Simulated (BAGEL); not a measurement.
# HF/3-21G (density fitting with qzvpp-jkfit) run of C2H6AlN (Al(NCMe)H3)

Aim: the vertical ionisation energy of C2H6AlN (Al(NCMe)H3) at HF/3-21G (density fitting with qzvpp-jkfit), from 2 runs. 

The results are computed with BAGEL 1.2.2.

2 further runs of the same task are left out: 1 that didn't finish, 1 set aside as unsound or not needed. Runs told in other sessions of the task aren't counted.

## (1) The molecule

The species is C2H6AlN (10 atoms), meant as a singlet with charge 0. As SMILES, `[H][Al]([H])([H])<-[N]#CC`. Geometry: a GFN2-xTB relaxation, a rough one for these elements and not checked as a minimum.

Bond lengths: Al1–N2 1.985 Å, N2–C3 1.145 Å, C3–C4 1.423 Å, C4–H5 1.090 Å, C4–H6 1.090 Å, C4–H7 1.090 Å, Al1–H8 1.570 Å, Al1–H9 1.569 Å, Al1–H10 1.569 Å. Some angles: Al1–N2–C3 178.2°, N2–C3–C4 179.8°, N2–Al1–H8 97.4°, N2–Al1–H9 97.8°, N2–Al1–H10 97.7°, C3–C4–H5 109.5°, C3–C4–H6 109.5°, C3–C4–H7 109.5°, H8–Al1–H9 118.2°, H8–Al1–H10 118.2°.

## (2) A single-point energy at HF/3-21G (density fitting with qzvpp-jkfit)

File input.json:

```json
{ "bagel": [

{
  "title": "molecule",
  "basis": "3-21g",
  "df_basis": "qzvpp-jkfit",
  "angstrom": true,
  "geometry": [
    { "atom": "Al", "xyz": [       0.000310,       0.006500,      -2.379560 ] },
    { "atom": "N", "xyz": [      -0.030830,       0.004850,      -0.394340 ] },
    { "atom": "C", "xyz": [      -0.013770,       0.000190,       0.750820 ] },
    { "atom": "C", "xyz": [       0.003440,      -0.006390,       2.173660 ] },
    { "atom": "H", "xyz": [      -1.019040,      -0.040950,       2.550250 ] },
    { "atom": "H", "xyz": [       0.493030,       0.897730,       2.535930 ] },
    { "atom": "H", "xyz": [       0.549840,      -0.881010,       2.526910 ] },
    { "atom": "H", "xyz": [       1.560420,       0.007590,      -2.557000 ] },
    { "atom": "H", "xyz": [      -0.772820,       1.352910,      -2.602760 ] },
    { "atom": "H", "xyz": [      -0.770580,      -1.341420,      -2.603900 ] }
  ]
},

{ "title": "hf" },

{ "title": "print", "file": "orbitals.molden", "orbitals": true }

]}
```

On the command line:

```sh
$ BAGEL_NUM_THREADS=1 BAGEL input.json > input.out
```

The log of the run:

```text
* using 1 threads per process

  ===============================================================
  ===============================================================

  *** Geometry ***

  { "atom" : "Al", "xyz" : [      0.000586,      0.012283,     -4.496717 ] },
  { "atom" : "N", "xyz" : [     -0.058260,      0.009165,     -0.745195 ] },
  { "atom" : "C", "xyz" : [     -0.026022,      0.000359,      1.418844 ] },
  { "atom" : "C", "xyz" : [      0.006501,     -0.012075,      4.107622 ] },
  { "atom" : "H", "xyz" : [     -1.925707,     -0.077384,      4.819274 ] },
  { "atom" : "H", "xyz" : [      0.931692,      1.696464,      4.792213 ] },
  { "atom" : "H", "xyz" : [      1.039047,     -1.664868,      4.775168 ] },
  { "atom" : "H", "xyz" : [      2.948766,      0.014343,     -4.832030 ] },
  { "atom" : "H", "xyz" : [     -1.460418,      2.556629,     -4.918504 ] },
  { "atom" : "H", "xyz" : [     -1.456185,     -2.534916,     -4.920658 ] },

  Number of auxiliary basis functions:      463

  Since a DF basis is specified, we compute 2- and 3-index integrals:
    o Being stored without compression. Storage requirement is 0.010 GB

  Number of basis functions:       52
  Number of electrons      :       38

    * METHOD: MOLECULE                             0.16

  *** RHF ***

  === Nuclear Repulsion ===
   133.1234255562

      * DIIS with orbital gradients will be used.

  === RHF iteration (3-21g) ===
      0       -373.37464742          0.02411534           0.04
      1       -373.43028111          0.02277527           0.04
      2       -373.51426665          0.00197218           0.04
      3       -373.51605962          0.00044354           0.04
      4       -373.51613849          0.00013338           0.04
      5       -373.51614634          0.00002962           0.04
      6       -373.51614658          0.00000525           0.04
      7       -373.51614659          0.00000139           0.04
      8       -373.51614659          0.00000077           0.04
      9       -373.51614659          0.00000009           0.04
     10       -373.51614659          0.00000003           0.04
     11       -373.51614659          0.00000001           0.04
     12       -373.51614659          0.00000000           0.04
    * SCF iteration converged.

    * Permanent dipole moment:
           (   -0.000305,     0.008951,    -3.346106) a.u.

    * METHOD: HF                                   0.57

    * METHOD: PRINT                                0.01

  ===============================================================
```

It took 0.91 s on 1 thread of Arm Neoverse V2, shared host.

## (3) The doublet cation

File hf.json:

```json
{ "bagel" : [

{
  "title" : "molecule",
  "basis" : "3-21g",
  "df_basis" : "qzvpp-jkfit",
  "angstrom" : true,
  "geometry" : [
    { "atom" : "Al", "xyz" : [       0.000310,       0.006500,      -2.379560 ] },
    { "atom" : "N", "xyz" : [      -0.030830,       0.004850,      -0.394340 ] },
    { "atom" : "C", "xyz" : [      -0.013770,       0.000190,       0.750820 ] },
    { "atom" : "C", "xyz" : [       0.003440,      -0.006390,       2.173660 ] },
    { "atom" : "H", "xyz" : [      -1.019040,      -0.040950,       2.550250 ] },
    { "atom" : "H", "xyz" : [       0.493030,       0.897730,       2.535930 ] },
    { "atom" : "H", "xyz" : [       0.549840,      -0.881010,       2.526910 ] },
    { "atom" : "H", "xyz" : [       1.560420,       0.007590,      -2.557000 ] },
    { "atom" : "H", "xyz" : [      -0.772820,       1.352910,      -2.602760 ] },
    { "atom" : "H", "xyz" : [      -0.770580,      -1.341420,      -2.603900 ] }
  ]
},

{
  "title" : "uhf",
  "charge" : 1,
  "nopen" : 1
},

{
  "title" : "print",
  "file" : "orbitals.molden",
  "orbitals" : true
}

]}
```

On the command line:

```sh
$ BAGEL_NUM_THREADS=1 BAGEL hf.json > hf.out
```

The log of the run:

```text
* using 1 threads per process

  ===============================================================
  ===============================================================

  *** Geometry ***

  { "atom" : "Al", "xyz" : [      0.000586,      0.012283,     -4.496717 ] },
  { "atom" : "N", "xyz" : [     -0.058260,      0.009165,     -0.745195 ] },
  { "atom" : "C", "xyz" : [     -0.026022,      0.000359,      1.418844 ] },
  { "atom" : "C", "xyz" : [      0.006501,     -0.012075,      4.107622 ] },
  { "atom" : "H", "xyz" : [     -1.925707,     -0.077384,      4.819274 ] },
  { "atom" : "H", "xyz" : [      0.931692,      1.696464,      4.792213 ] },
  { "atom" : "H", "xyz" : [      1.039047,     -1.664868,      4.775168 ] },
  { "atom" : "H", "xyz" : [      2.948766,      0.014343,     -4.832030 ] },
  { "atom" : "H", "xyz" : [     -1.460418,      2.556629,     -4.918504 ] },
  { "atom" : "H", "xyz" : [     -1.456185,     -2.534916,     -4.920658 ] },

  Number of auxiliary basis functions:      463

  Since a DF basis is specified, we compute 2- and 3-index integrals:
    o Being stored without compression. Storage requirement is 0.010 GB

  Number of basis functions:       52
  Number of electrons      :       38

    * METHOD: MOLECULE                             0.16

  *** Open-shell HF ***

  === Nuclear Repulsion ===
   133.1234255562

      * DIIS with orbital gradients will be used.

  === UHF iteration (3-21g) ===
      0       -373.04353793          0.04404985           0.07
      1       -373.11878569          0.03746462           0.07
      2       -373.13686918          0.03284254           0.07
      3       -373.18286566          0.00230901           0.07
      4       -373.18462967          0.00107218           0.07
      5       -373.18506525          0.00054465           0.07
      6       -373.18519706          0.00019239           0.07
      7       -373.18522618          0.00008649           0.07
      8       -373.18524170          0.00005116           0.07
      9       -373.18524631          0.00004512           0.07
     10       -373.18524845          0.00004315           0.07
     11       -373.18525100          0.00004236           0.07
     12       -373.18525356          0.00004136           0.07
     13       -373.18525973          0.00003772           0.07
     14       -373.18527210          0.00002661           0.07
     15       -373.18527959          0.00001794           0.07
     16       -373.18528110          0.00001285           0.07
     17       -373.18528262          0.00001182           0.07
     18       -373.18528307          0.00000652           0.07
     19       -373.18528339          0.00000405           0.07
     20       -373.18528370          0.00000195           0.07
     21       -373.18528388          0.00000110           0.07
     22       -373.18528400          0.00000080           0.07
     23       -373.18528409          0.00000066           0.07
     24       -373.18528420          0.00000052           0.07
     25       -373.18528425          0.00000043           0.07
     26       -373.18528427          0.00000040           0.07
     27       -373.18528430          0.00000034           0.07
     28       -373.18528433          0.00000026           0.07
     29       -373.18528435          0.00000019           0.07
     30       -373.18528435          0.00000017           0.07
     31       -373.18528435          0.00000015           0.07
     32       -373.18528435          0.00000013           0.07
     33       -373.18528435          0.00000012           0.07
     34       -373.18528435          0.00000011           0.07
     35       -373.18528435          0.00000011           0.07
     36       -373.18528435          0.00000011           0.07
     37       -373.18528435          0.00000011           0.07
     38       -373.18528435          0.00000011           0.07
     39       -373.18528435          0.00000011           0.07
     40       -373.18528435          0.00000011           0.07
     41       -373.18528435          0.00000011           0.07
     42       -373.18528435          0.00000011           0.07
     43       -373.18528435          0.00000010           0.07
     44       -373.18528435          0.00000010           0.07
     45       -373.18528435          0.00000009           0.07
     46       -373.18528435          0.00000008           0.07
     47       -373.18528435          0.00000005           0.07
     48       -373.18528435          0.00000003           0.07
     49       -373.18528435          0.00000002           0.07
     50       -373.18528435          0.00000002           0.07
     51       -373.18528435          0.00000001           0.07
     52       -373.18528435          0.00000001           0.07
    * SCF iteration converged.

    * S^2 (UHF) is 0.7749

    * Permanent dipole moment:
           (   -1.044853,     0.004795,    -0.197781) a.u.

    * METHOD: UHF                                  3.92

    * METHOD: PRINT                                0.01

  ===============================================================
```

Wall time 4.5 s (1 thread of Arm Neoverse V2, shared host).

## (4) What came out

At HF/3-21G (density fitting with qzvpp-jkfit):

```
                                          quantity          value
                     singlet C2H6AlN: total energy  -373.51615 Eh
                    singlet C2H6AlN: dipole moment         8.50 D
                      singlet C2H6AlN: HOMO energy      -10.11 eV
                      singlet C2H6AlN: LUMO energy        3.71 eV
                    singlet C2H6AlN: HOMO–LUMO gap       13.82 eV
                      doublet cation: total energy  -373.18528 Eh
                              doublet cation: ⟨S²⟩          0.775
vertical ionisation energy (to the doublet cation)       9.003 eV
```

**Reading.** The vertical ionisation energy comes to 9.00 eV (869 kJ/mol). −ε(HOMO) before ionisation, 10.11 eV, is 1.11 eV above this ionisation energy.
